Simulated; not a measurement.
# MnSe: one geometry, two states

Aim: solve MnSe (a structure type of another compound, with these elements put in) from each of its saved states, at one geometry and mesh, and see which is lowest and how they differ.

Computed, not measured: unnamed code, DFT, PBE0, plane waves, PAW.

## (1) Geometry

The structure is tetragonal, space group P4/nmm (No. 129). The conventional cell has a = 3.812 Å, b = 3.812 Å, c = 5.587 Å, α = 90.00°, β = 90.00°, γ = 90.00°. Mn (site symmetry -4m2) is surrounded by 4 Se at 2.40 Å and 4 Mn at 2.70 Å. Se (site symmetry 4mm) is surrounded by 4 Mn at 2.40 Å.

Its coordinates follow in the input file.

The states: A, Mn1 up, Mn2 down (collinear spin); B, Mn1 up, Mn2 up (collinear spin).

## (2) Run from state A

Input file input.yaml:

```yaml
crystal:
  lattice:
    - [3.81189623, 0.0, 0.0]
    - [0.0, 3.81189623, 0.0]
    - [0.0, 0.0, 5.5867309]
  atoms:
    - { symbol: Mn, position: [0.0, 0.0, 0.0], spin: 3.91 }
    - { symbol: Mn, position: [0.5, 0.5, 0.0], spin: -3.91 }
    - { symbol: Se, position: [0.0, 0.5, 0.26] }
    - { symbol: Se, position: [0.5, 0.0, 0.74] }
kpoints:
  mp_grid: { grid: [5, 5, 3], shift: [0, 0, 0] }
magnetization:
  spin_polarized: true
scf:
  occupations: { method: fermi_dirac }
hamiltonian:
  pseudopotentials: { kind: paw }
  xc: pbe0
basis:
  ecutwfc: 420
  fft_grid_basis: typed
output:
  forces: true
  stress: true
  eigenvalues: true
  bader: true
  populations: true
  elf: true
  write_potential: true
  volumetric_format: npy
  dos:
    e_range: [-12, 8]
    de: 0.05
    projected: { site_lists: { Mn: [Mn], Se: [Se] } }
  write_density: true
```

Started as:

```bash
$ dft run input.yaml --threads 2 --pin off --max-ram 5120MiB --backend cpu --events-out ev --progress --plain --runs-dir out
```

## (4) Run from state B

Changes to input.yaml since step 2:

```diff
@@ -6,6 +6,6 @@
   atoms:
-    - { symbol: Mn, position: [0.0, 0.0, 0.0], spin: 3.91 }
-    - { symbol: Mn, position: [0.5, 0.5, 0.0], spin: -3.91 }
-    - { symbol: Se, position: [0.0, 0.5, 0.26] }
-    - { symbol: Se, position: [0.5, 0.0, 0.74] }
+    - { symbol: Mn, position: [0.0, 0.0, 0.0], spin: 4.19 }
+    - { symbol: Mn, position: [0.5, 0.5, 0.0], spin: 4.19 }
+    - { symbol: Se, position: [0.0, 0.5, 0.26], spin: 0.15 }
+    - { symbol: Se, position: [0.5, 0.0, 0.74], spin: 0.15 }
 kpoints:
```

(Steps that only read results are left out.)

What does the calculation give? Wanted: for each run, free energy; largest site moment; size of the net moment; gap; pressure; largest force.

As calculated:

| state | free energy (meV/atom) | largest site moment (μB) | size of the net moment (μB/cell) | gap (eV) | pressure (GPa) | largest force (eV/Å) | SCF cycles |
| --- | --- | --- | --- | --- | --- | --- | --- |
| A | 0.0 | 3.91 | 0.00 | 2.85 | 16.8 | 1.76 | 44 |
| B | 406.1 | 4.19 | 9.94 | semimetal | 27.4 | 3.00 | 393 |

What this shows: State A wins by 406.1 meV per atom over B. They differ in kind: A is gapped, B is a semimetal. The atoms are far from rest (forces to 3.0 eV/Å), so order and character hold for this geometry alone. At the same volume their pressures differ by 10.6 GPa. Every run converged, so convergence alone does not show that a state is the lowest.

Caveats: the exchange threshold is loose for a stress; the SCF threshold is loose for a stress; the k mesh is coarse for a cell without a gap.

Cost: of two timed runs behind this (inputs of 4 atoms), the shorter took 99 s of wall time and the longer 7 min, on 2 threads of Intel Xeon Platinum 8488C (Sapphire Rapids). The hosts were shared, and the program was a development build.
